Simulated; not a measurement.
# ScFeC6N6: from a guess to a relaxed structure, part 2 of 3

The task: take a trial cell of ScFeC6N6 to zero force and stress.

DFT PBE, scalar-relativistic, plane waves, PAW.

## 3. Rough relaxation on the coarse mesh

input.yaml reads:

```yaml
crystal:
  lattice:
    - [0.0, 5.222, 5.222]
    - [5.222, 0.0, 5.222]
    - [5.222, 5.222, 0.0]
  atoms:
    - { symbol: Sc, position: [0.0, 0.0, 0.0] }
    - { symbol: Fe, position: [0.5, 0.5, 0.5], spin: 4.0 }
    - { symbol: C, position: [0.80639602, 0.19360398, 0.19360398] }
    - { symbol: C, position: [0.19360398, 0.80639602, 0.19360398] }
    - { symbol: C, position: [0.19360398, 0.19360398, 0.80639602] }
    - { symbol: C, position: [0.19360398, 0.80639602, 0.80639602] }
    - { symbol: C, position: [0.80639602, 0.19360398, 0.80639602] }
    - { symbol: C, position: [0.80639602, 0.80639602, 0.19360398] }
    - { symbol: "N", position: [0.69436997, 0.30563003, 0.30563003] }
    - { symbol: "N", position: [0.30563003, 0.69436997, 0.30563003] }
    - { symbol: "N", position: [0.30563003, 0.30563003, 0.69436997] }
    - { symbol: "N", position: [0.30563003, 0.69436997, 0.69436997] }
    - { symbol: "N", position: [0.69436997, 0.30563003, 0.69436997] }
    - { symbol: "N", position: [0.69436997, 0.69436997, 0.30563003] }
basis:
  ecutwfc: 420
kpoints:
  mp_grid: { grid: [4, 4, 4] }
hamiltonian:
  xc: pbe
scf:
  occupations: { method: gaussian, width: 0.1 }
  lower_state_search: "off"
output:
  forces: true
  stress: true
  eigenvalues: true
  populations: true
magnetization:
  spin_polarized: true
relax:
  adjacent_minimum: "off"
  f_tol: 0.04
  max_steps: 70
  cell: { stress_tol: 0.4 }
```

Run with:

```
> dft run input.yaml --threads 1 --pin off --max-ram 2560MiB --backend cpu --events-out ev --progress --plain --runs-dir out
```

What it wrote:

```text
Warning: RAYON_NUM_THREADS=1 ignored (pool sized by the plan → 1); use --threads N
Engine: dft, aarch64-unknown-linux-gnu
Pseudopotentials: kind: paw
Pseudopotential: Sc, paw, valence charge 11, recommended cutoff 420 eV (normal), Sc.paw
Pseudopotential: Fe, paw, valence charge 16, recommended cutoff 420 eV (normal), Fe.paw
Pseudopotential: C, paw, valence charge 4, recommended cutoff 420 eV (normal), C.paw
Pseudopotential: N, paw, valence charge 5, recommended cutoff 420 eV (normal), N.paw
Functional definition: PBE
  parameter kappa = 0.804
  parameter beta = 0.06672455060314922
  exchange = pbe_x(kappa = kappa, mu = beta*pi^2/3)
  correlation = pbe_c(beta = beta)
Crystal: 14 atoms, lattice volume = 284.800 Å³
Basis set: ecut = 420 eV, 5601 PW (Γ), exchange–correlation on 100×100×100 points (8 copies of the dense FFT grid, shifted against one another)
Bands: 57, of which v1, the nominal top of the filled ones, is band 41 counted from 1 (40 counted from 0)
Symmetry: 48 space group operations
Space group: Fm-3m (ITA 225), of the structure as read, at distance tolerance 6.6e-5 Å
Magnetic group: BNS 225.116 (UNI 1618), of the structure as read, at distance tolerance 6.6e-5 Å
k-points: 8 of 64
Non-local potential: Sc, projectors of the file, l = 0: 3, l = 1: 2, l = 2: 3, l = 3: 1
Non-local potential: Fe, projectors of the file, l = 0: 3, l = 1: 2, l = 2: 3, l = 3: 1
Non-local potential: C, projectors of the file, l = 0: 2, l = 1: 2, l = 2: 1
Non-local potential: N, projectors of the file, l = 0: 2, l = 1: 2, l = 2: 1
PAW form: soft (Blöchl's): semilocal exchange-correlation on the pseudo side does not see the compensation charge
PAW one-centre angular grid: Sc, 590 points (default); XC on 64 Gauss nodes
PAW one-centre angular grid: Fe, 590 points (default); XC on 64 Gauss nodes
PAW one-centre angular grid: C, 110 points (default); XC on 64 Gauss nodes
PAW one-centre angular grid: N, 110 points (default); XC on 64 Gauss nodes
Initial density: superposition of atomic densities (chi_scale 0.1, normalization cell, long waves kept (reshape's long-wave potential 0.09 eV rms))
Starting moments: Σ|m| = 4 μB on 1 of 14 sites
Initial wavefunctions: pseudopotential atomic-orbital guess
Functional: x = pbe(κ = 0.804, μ = 0.2195149727645171), c = pbe(β = 0.06672455060314922)
SCF iter   1: F=—  HF=-10429.876270 eV  |F-HF|=—  |Δ(HF+E_count)|=         —  Δρ=5.27e-2 (↑5.27e-2 ↓5.06e-2)  dr2=4.52e1  dr2_m=1.00e-1  M=4.036 μB ∫|m|=4.127 μB  β_m=0.30  ethr=3.10e-3  ⟨swp⟩=5.7  Hψ=3414  notcnv=0  defer=45
preconditioner: auto → none  [metal: Δε(μ)=0.037 eV  Ē_g=10.530 eV  σ=0.100 eV  W_gap=0.20  n_scr=58 (ndim 8)  ℏωp=17.7 eV  f_vac=0.285  D(μ)=11.21/eV (n_scr^D=88)  sad-step TF]
SCF iter   2: F=—  HF=-10424.097671 eV  |F-HF|=—  |Δ(HF+E_count)|=    5.78e0  Δρ=3.84e-2 (↑3.84e-2 ↓3.60e-2)  dr2=1.80e1  dr2_m=5.67e-1  M=4.777 μB ∫|m|=4.785 μB  β_m=0.30  ethr=3.10e-3  ⟨swp⟩=2.1  Hψ=1756  notcnv=0  defer=137
preconditioner: auto → Resta (q_TF=auto, 2.212 Å⁻¹)  ε∞=3.7  [insulator: Δε(μ)=0.234 eV  Ē_g=10.877 eV  σ=0.100 eV  W_gap=0.58  n_scr=58 (ndim 8)  ℏωp=17.7 eV  f_vac=0.275  D(μ)=3.67/eV (n_scr^D=14)  ε∞_Penn≈3.7]
spin=Collinear: Resta preconditioning applied to the charge; magnetization (m = ρ↑ − ρ↓) channel mixes plain (no charge-response kernel on spin).
SCF iter   3: F=—  HF=-10419.309402 eV  |F-HF|=—  |Δ(HF+E_count)|=    4.79e0  Δρ=1.50e-2 (↑1.50e-2 ↓1.37e-2)  dr2=4.05e0  dr2_m=3.27e-2  M=4.418 μB ∫|m|=4.435 μB  β_m=0.30  ethr=3.10e-3  ⟨swp⟩=3.0  Hψ=1550  notcnv=0  defer=137
SCF iter   4: F=—  HF=-10418.217860 eV  |F-HF|=—  |Δ(HF+E_count)|=    1.09e0  Δρ=1.19e-2 (↑6.63e-3 ↓1.19e-2)  dr2=1.05e0  dr2_m=1.17e-1  M=4.687 μB ∫|m|=4.701 μB  β_m=0.30  ethr=3.10e-3  ⟨swp⟩=2.6  Hψ=1668  notcnv=0  defer=137
SCF iter   5: F=—  HF=-10418.033736 eV  |F-HF|=—  |Δ(HF+E_count)|=   1.84e-1  Δρ=7.00e-3 (↑5.89e-3 ↓7.00e-3)  dr2=4.17e-1  dr2_m=3.48e-2  M=4.644 μB ∫|m|=4.660 μB  β_m=0.30  ethr=1.29e-3  ⟨swp⟩=3.1  Hψ=1280  notcnv=0  defer=137
SCF iter   6: F=—  HF=-10418.010321 eV  |F-HF|=—  |Δ(HF+E_count)|=   2.34e-2  Δρ=5.92e-3 (↑5.92e-3 ↓4.69e-3)  dr2=4.95e-2  dr2_m=6.72e-2  M=4.757 μB ∫|m|=4.771 μB  β_m=0.30  ethr=5.15e-4  ⟨swp⟩=2.0  Hψ=1646  notcnv=0  defer=137
SCF iter   7: F=—  HF=-10418.024724 eV  |F-HF|=—  |Δ(HF+E_count)|=   1.44e-2  Δρ=5.13e-3 (↑4.52e-3 ↓5.13e-3)  dr2=2.64e-2  dr2_m=5.69e-2  M=4.819 μB ∫|m|=4.833 μB  β_m=0.30  ethr=6.11e-5  ⟨swp⟩=1.8  Hψ=1082  notcnv=0  defer=137
Mixer restart at iter 7: flushing history
spin-set hold released at iteration 7 (the charge has settled, or the pull on large starting moments outlasts its swing): the magnetisation degrees of freedom join the quasi-Newton model from the next iteration; the mixer history was flushed
SCF iter   8: F=—  HF=-10418.034363 eV  |F-HF|=—  |Δ(HF+E_count)|=   9.64e-3  Δρ=3.80e-3 (↑3.80e-3 ↓3.64e-3)  dr2=1.36e-2  dr2_m=3.41e-2  M=4.843 μB ∫|m|=4.858 μB  β_m=0.65  ethr=3.26e-5  ⟨swp⟩=1.0  Hψ=795  notcnv=0  defer=137
SCF iter   9: F=—  HF=-10418.063680 eV  |F-HF|=—  |Δ(HF+E_count)|=   2.93e-2  Δρ=3.66e-3 (↑6.97e-4 ↓3.66e-3)  dr2=4.63e-2  dr2_m=8.06e-3  M=4.959 μB ∫|m|=4.975 μB  β_m=0.50  ethr=1.68e-5  ⟨swp⟩=2.0  Hψ=1484  notcnv=0  defer=137
SCF iter  10: F=—  HF=-10418.057504 eV  |F-HF|=—  |Δ(HF+E_count)|=   6.18e-3  Δρ=2.78e-4 (↑2.78e-4 ↓2.67e-4)  dr2=6.64e-4  dr2_m=3.30e-5  M=4.951 μB ∫|m|=4.969 μB  β_m=0.66  ethr=1.68e-5  ⟨swp⟩=2.0  Hψ=1514  notcnv=0  defer=137
SCF iter  11: F=—  HF=-10418.058060 eV  |F-HF|=—  |Δ(HF+E_count)|=   5.56e-4  Δρ=1.23e-4 (↑1.11e-4 ↓1.23e-4)  dr2=2.41e-4  dr2_m=5.25e-6  M=4.950 μB ∫|m|=4.967 μB  β_m=0.72  ethr=8.19e-7  ⟨swp⟩=2.0  Hψ=1385  notcnv=0  defer=137
SCF iter  12: F=—  HF=-10418.058052 eV  |F-HF|=—  |Δ(HF+E_count)|=   8.60e-6  Δρ=1.04e-4 (↑1.04e-4 ↓7.78e-5)  dr2=1.66e-4  dr2_m=6.06e-7  M=4.951 μB ∫|m|=4.969 μB  β_m=0.63  ethr=2.97e-7  ⟨swp⟩=2.0  Hψ=1199  notcnv=0  defer=137
SCF iter  13: F=—  HF=-10418.057965 eV  |F-HF|=—  |Δ(HF+E_count)|=   8.65e-5  Δρ=3.64e-5 (↑2.61e-5 ↓3.64e-5)  dr2=7.83e-6  dr2_m=1.98e-6  M=4.952 μB ∫|m|=4.969 μB  β_m=0.81  ethr=2.04e-7  ⟨swp⟩=2.0  Hψ=1045  notcnv=0  defer=137
SCF iter  14: F=—  HF=-10418.057701 eV  |F-HF|=—  |Δ(HF+E_count)|=   2.65e-4  Δρ=1.32e-5 (↑1.32e-5 ↓1.31e-5)  dr2=4.75e-7  dr2_m=3.76e-7  M=4.951 μB ∫|m|=4.969 μB  β_m=0.82  ethr=9.66e-9  ⟨swp⟩=2.0  Hψ=1232  notcnv=0  defer=137
iter 15 did not close the SCF: its close was put off until two iterations running show no level that it waits for move by more than its bar (scf_convergence_deferred on its scf_iter line)
SCF iter  15: F=-10418.057699 eV  HF=-10418.057699 eV  |F-HF|=2.29e-8  |Δ(HF+E_count)|=   1.70e-6  Δρ=2.02e-6 (↑1.49e-6 ↓2.02e-6)  dr2=1.46e-8  dr2_m=4.19e-9  M=4.951 μB ∫|m|=4.969 μB  β_m=0.91  ethr=1.23e-10  ⟨swp⟩=11.6  Hψ=4601  notcnv=0
iter 16 did not close the SCF: its close was put off until two iterations running show no level that it waits for move by more than its bar (scf_convergence_deferred on its scf_iter line)
SCF iter  16: F=-10418.057699 eV  HF=-10418.057699 eV  |F-HF|=9.51e-10  |Δ(HF+E_count)|=   1.71e-8  Δρ=4.06e-7 (↑4.06e-7 ↓3.20e-7)  dr2=1.20e-9  dr2_m=6.70e-11  M=4.951 μB ∫|m|=4.969 μB  β_m=0.85  ethr=1.80e-11  ⟨swp⟩=2.8  Hψ=2701  notcnv=0
SCF iter  17: F=-10418.057699 eV  HF=-10418.057699 eV  |F-HF|=7.28e-12  |Δ(HF+E_count)|=  3.75e-10  Δρ=1.31e-7 (↑1.31e-7 ↓1.24e-7)  dr2=1.03e-10  dr2_m=1.75e-11  M=4.951 μB ∫|m|=4.969 μB  ethr=1.48e-12  ⟨swp⟩=1.0  Hψ=2396  notcnv=0
SCF 1 converged in 17 iterations: F = -10418.057699 eV  dr2 = 1.03e-10
relax step   1: F+E_penalty+E_count = -10418.05769892 eV  Δ(F+E_penalty+E_count) = +0.000e0 eV  max|allowed force component| = 4.285e0 eV/Å  Δτ_max = 0.0000 Å  P = +11.372 GPa  Ω = 284.800 Å³  (17 SCF iters, dr2 threshold 1.00e-7 eV, accepted)
[... from here on, the SCF cycles and remarks between the steps are left out ...]
relax step   2: F+E_penalty+E_count = -10421.13674320 eV  Δ(F+E_penalty+E_count) = -3.079e0 eV  max|allowed force component| = 6.012e-1 eV/Å  Δτ_max = 0.1269 Å  P = +1.986 GPa  Ω = 325.504 Å³  energy of the carried Pulay correction = -7.358e-2 eV  (9 SCF iters, dr2 threshold 1.40e-6 eV, accepted)
relax step   3: F+E_penalty+E_count = -10421.18571550 eV  Δ(F+E_penalty+E_count) = -4.897e-2 eV  max|allowed force component| = 1.828e-1 eV/Å  Δτ_max = 0.0435 Å  P = -1.192 GPa  Ω = 347.946 Å³  energy of the carried Pulay correction = -1.101e-1 eV  (10 SCF iters, dr2 threshold 1.40e-6 eV, accepted)
relax step   4: F+E_penalty+E_count = -10421.24028026 eV  Δ(F+E_penalty+E_count) = -5.456e-2 eV  max|allowed force component| = 3.484e-2 eV/Å  Δτ_max = 0.0136 Å  P = -0.051 GPa  Ω = 339.727 Å³  energy of the carried Pulay correction = -9.704e-2 eV  (10 SCF iters, dr2 threshold 1.40e-6 eV, accepted)
relax step   5: F+E_penalty+E_count = -10421.46757444 eV  Δ(F+E_penalty+E_count) = -2.273e-1 eV  max|allowed force component| = 2.315e-2 eV/Å  Δτ_max = 0.0000 Å  P = +0.802 GPa  Ω = 339.727 Å³  stress off target by 8.02e-1 GPa  SCF on the basis re-selected at this cell (its energy is not comparable with the rows above)  (8 SCF iters)
relax step   6: F+E_penalty+E_count = -10421.47305143 eV  Δ(F+E_penalty+E_count) = -5.477e-3 eV  max|allowed force component| = 2.524e-2 eV/Å  Δτ_max = 0.0034 Å  P = +0.103 GPa  Ω = 344.700 Å³  energy of the carried Pulay correction = -8.324e-3 eV  (9 SCF iters, dr2 threshold 1.40e-6 eV, accepted)
relax step   7: F+E_penalty+E_count = -10421.48133617 eV  Δ(F+E_penalty+E_count) = -8.285e-3 eV  max|allowed force component| = 2.588e-2 eV/Å  Δτ_max = 0.0000 Å  P = +0.109 GPa  Ω = 344.700 Å³  stress off target by 1.09e-1 GPa  SCF on the basis re-selected at this cell (its energy is not comparable with the rows above)  (6 SCF iters)
basis re-selected at this cell: Δ(F+E_penalty+E_count) = -8.285e-3 eV, ΔP = +0.006 GPa vs the last step (what re-selecting the basis moved, of the pressure what is left beyond the Pulay correction that the steps carried, after the strain that the cell walked since its last selection, with what the two solves' SCF thresholds leave and, on support functions, any second-order correction that the steps lacked; it is no measure of the basis error at this ecutwfc). This SCF's stress stands 1.09e-1 GPa from its target on what of the cell is left free (relax.cell.stress_tol is 4.00e-1 GPa) and its largest allowed force component is 2.59e-2 eV/Å (relax.f_tol is 4.00e-2 eV/Å): within both
SCF converged after 6 iterations
Magnetization: 5.0000 μB (43.0000 up, 38.0000 down)
Absolute magnetization: 5.0181 μB (∫|ρ↑−ρ↓|, with the PAW one-centre terms)
Spin contamination: 0.0043 ħ² per cell (⟨S²⟩ above its minimum at these occupations)
Per-site moments (μB) at R_I (Å): [(0.007742322060799152, 0.9592698511923609), (3.9071727686461495, 0.8547259395835782), (0.01550597009139548, 0.4815942788211144), (0.015505970091395507, 0.4815942788211144), (0.015505970091395496, 0.48159427882111455), (0.01550597009139549, 0.48159427882111416), (0.01550597009139549, 0.48159427882111416), (0.015505970091395498, 0.48159427882111455), (0.03848150339183425, 0.4815942788211144), (0.03848150339183433, 0.4815942788211144), (0.038481503391834405, 0.48159427882111455), (0.03848150339183429, 0.48159427882111416), (0.038481503391834336, 0.48159427882111416), (0.0384815033918344, 0.48159427882111455)]
Free energy (F): -10421.481336 eV
Harris-Foulkes:  -10421.481336 eV  (|F-HF|=3.77e-10)
Internal energy: -10421.481336 eV  (E = F + TS)
E sigma→0 (E₀):  -10421.481336 eV
Entropy (-TS):   -0.000000 eV (-0.000 meV/atom)
Fermi energy:    -1.590514 eV
--- Per-component energies (eV) ---
  E_band       = -1268.167464
  E_kinetic    = 1868.465217
  E_local      = -10998.689876  (includes V_loc(G=0)·N_el)
  E_nonlocal   = 757.354970
  E_hartree    = 4363.912443
  E_xc         = -846.039947
  E_vxc        = -1060.809554  (∫ρ·V_xc dr)
  E_paw        = -3677.824031  (= ΣΔE_a)
  E_vpaw       = -562.312850  (= ΣTr[D̂ρ^β])
  E_aug_tail   = 0.001276  (compensation charges beyond the density's cutoff)
  E_ewald      = -1888.661387
  E_smearing   = -0.000000  (= −TS)
  E_closure    = -0.000000  (closes the sum)
  Σ components = -10421.481336   (vs F -10421.481336, Δ=0.00e0)
--- Forces (eV/Å), atoms counted from 1 ---
  atom   1  Sc     0.00000000    -0.00000000     0.00000000
  atom   2  Fe     0.00000000    -0.00000000    -0.00000000
  atom   3  C      0.01081267     0.00000000     0.00000000
  atom   4  C     -0.00000000     0.01081267    -0.00000000
  atom   5  C      0.00000000    -0.00000000     0.01081267
  atom   6  C     -0.01081267    -0.00000000     0.00000000
  atom   7  C      0.00000000    -0.01081267     0.00000000
  atom   8  C      0.00000000     0.00000000    -0.01081267
  atom   9  N     -0.02588167     0.00000000     0.00000000
  atom  10  N      0.00000000    -0.02588167     0.00000000
  atom  11  N      0.00000000    -0.00000000    -0.02588167
  atom  12  N      0.02588167     0.00000000    -0.00000000
  atom  13  N     -0.00000000     0.02588167    -0.00000000
  atom  14  N     -0.00000000     0.00000000     0.02588167
  max |Σ_I F_I| component: 2.49e-17 eV/Å
--- Stress (GPa, compression-positive) ---
        0.108720      -0.000000      -0.000000
       -0.000000       0.108720       0.000000
       -0.000000       0.000000       0.108720
  P = ⅓ Tr σ = 0.1087 GPa (1.087 kbar)
--- Band table (eV; the first three rows and the last of 16) ---
  k-point 0 ↑: bands = ["-92.5159", "-58.4684", "-58.4684", "-58.4684", "-50.1908", "-28.7671", "-28.7671", "-28.7671", "-18.2132", "-18.0154", "-18.0154", "-18.0154", "-17.9672", "-17.9672", "-9.1797", "-8.2217", "-8.2217", "-7.3312", "-7.3312", "-7.3312", "-6.1568", "-6.1568", "-6.1568", "-5.8070", "-4.8482", "-4.8482", "-4.1790", "-4.1790", "-4.1790", "-4.0388", "-4.0388", "-4.0388", "-3.9285", "-3.9285", "-3.9285", "-3.8618", "-3.8618", "-3.8618", "-3.5391", "-3.5391", "-3.5391", "-2.1013", "-2.1013", "0.9748", "0.9748", "0.9748", "3.7301", "3.7301", "3.7301", "4.3023", "4.3023", "4.5502", "4.5502", "4.5502", "4.5661", "4.5892", "4.5892"]
[... 3 lines left out ...]
--- Relaxed structure (5 steps of the walk, 5 accepted, 2 SCFs on fresh bases) ---
  F+E_penalty+E_count = -10421.48133617 eV   max|allowed force component| = 2.588e-2 eV/Å   (the final SCF, on the basis selected at the relaxed cell)
  cell:  # Å, volume = 344.6999 Å³
    - [-2.547686058366292e-34, 5.565066835386797, 5.565066835386797]
    - [5.565066835386797, 6.114446481393205e-34, 5.565066835386797]
    - [5.565066835386797, 5.565066835386797, -4.5858348296060325e-34]
  atoms:
    - { symbol: Sc, position: [9.847215660808319e-19, 6.154509788005203e-19, -1.0025177389618109e-18] }
    - { symbol: Fe, position: [0.5, 0.5, 0.5] }
    - { symbol: C, position: [0.7910624671414563, 0.2089375328585435, 0.2089375328585435] }
    - { symbol: C, position: [0.2089375328585435, 0.7910624671414563, 0.2089375328585435] }
    - { symbol: C, position: [0.20893753285854347, 0.20893753285854347, 0.7910624671414564] }
    - { symbol: C, position: [0.20893753285854333, 0.7910624671414566, 0.7910624671414566] }
    - { symbol: C, position: [0.7910624671414566, 0.20893753285854333, 0.7910624671414566] }
    - { symbol: C, position: [0.7910624671414566, 0.7910624671414566, 0.20893753285854333] }
    - { symbol: N, position: [0.68616693609709, 0.31383306390291, 0.31383306390291] }
    - { symbol: N, position: [0.31383306390291, 0.68616693609709, 0.31383306390291] }
    - { symbol: N, position: [0.31383306390291, 0.31383306390291, 0.68616693609709] }
    - { symbol: N, position: [0.31383306390291, 0.68616693609709, 0.6861669360970901] }
    - { symbol: N, position: [0.68616693609709, 0.31383306390291, 0.6861669360970901] }
    - { symbol: N, position: [0.68616693609709, 0.68616693609709, 0.31383306390291] }
--- Löwdin populations: 14 sites ---
  site symbol       q [e]    m [muB]
     0     Sc      9.8176     0.0156
     1     Fe     14.4308     4.0242
     2      C      4.0734     0.0421
     3      C      4.0734     0.0421
     4      C      4.0734     0.0421
     5      C      4.0734     0.0421
     6      C      4.0734     0.0421
     7      C      4.0734     0.0421
     8      N      5.2561     0.1099
     9      N      5.2561     0.1099
    10      N      5.2561     0.1099
    11      N      5.2561     0.1099
    12      N      5.2561     0.1099
    13      N      5.2561     0.1099
  spilling = 0.009560 (of n_electrons = 81.000000)
```

Run time: 5.7 min. Hardware: 1 thread of Arm Neoverse N1, shared host; peak memory 0.8 GiB.

The steps of the relaxation:

| step | energy from step 1 (eV/cell) | largest force component (eV/Å) | pressure (GPa) | volume (Å³) |
| --- | --- | --- | --- | --- |
| 1 | 0.0000 | 4.2851 | 11.37 | 284.80 |
| 2 | -3.0790 | 0.6012 | 1.99 | 325.50 |
| 3 | -3.1280 | 0.1828 | -1.19 | 347.95 |
| 4 | -3.1826 | 0.0348 | -0.05 | 339.73 |
| 5 | -3.4099 | 0.0232 | 0.80 | 339.73 |
| 6 | -3.4154 | 0.0252 | 0.10 | 344.70 |
| 7 | -3.4236 | 0.0259 | 0.11 | 344.70 |

Step 1 is the start. Steps 5, 7 each repeat the geometry before them on a plane-wave basis chosen anew, so the energy can jump there without any move.

|  | before | after | change |
| --- | --- | --- | --- |
| a (Å) | 7.385 | 7.870 | +6.6 % |
| b (Å) | 7.385 | 7.870 | +6.6 % |
| c (Å) | 7.385 | 7.870 | +6.6 % |
| volume (Å³/atom) | 20.34 | 24.62 | +21.0 % |
| shortest distance (Å) | 1.170 | 1.168 | -0.2 % |
| space group (0.01 Å) | Fm-3m | Fm-3m | same |

The run keeps the 48 symmetry operations of the start, so it could not have lowered the symmetry.

Site by site:

| atom | moment in the atom's sphere (μB) | Löwdin electrons |
| --- | --- | --- |
| Sc1 | 0.01 | 9.82 |
| Fe2 | 3.91 | 14.43 |
| C3 | 0.02 | 4.07 |
| C4 | 0.02 | 4.07 |
| C5 | 0.02 | 4.07 |
| C6 | 0.02 | 4.07 |
| C7 | 0.02 | 4.07 |
| C8 | 0.02 | 4.07 |
| N9 | 0.04 | 5.26 |
| N10 | 0.04 | 5.26 |
| N11 | 0.04 | 5.26 |
| N12 | 0.04 | 5.26 |
| N13 | 0.04 | 5.26 |
| N14 | 0.04 | 5.26 |

The Löwdin counts miss 0.77 of the 81 electrons, which the atomic orbitals do not span, so they are no charges.

(Continued in part 3 of 3.)
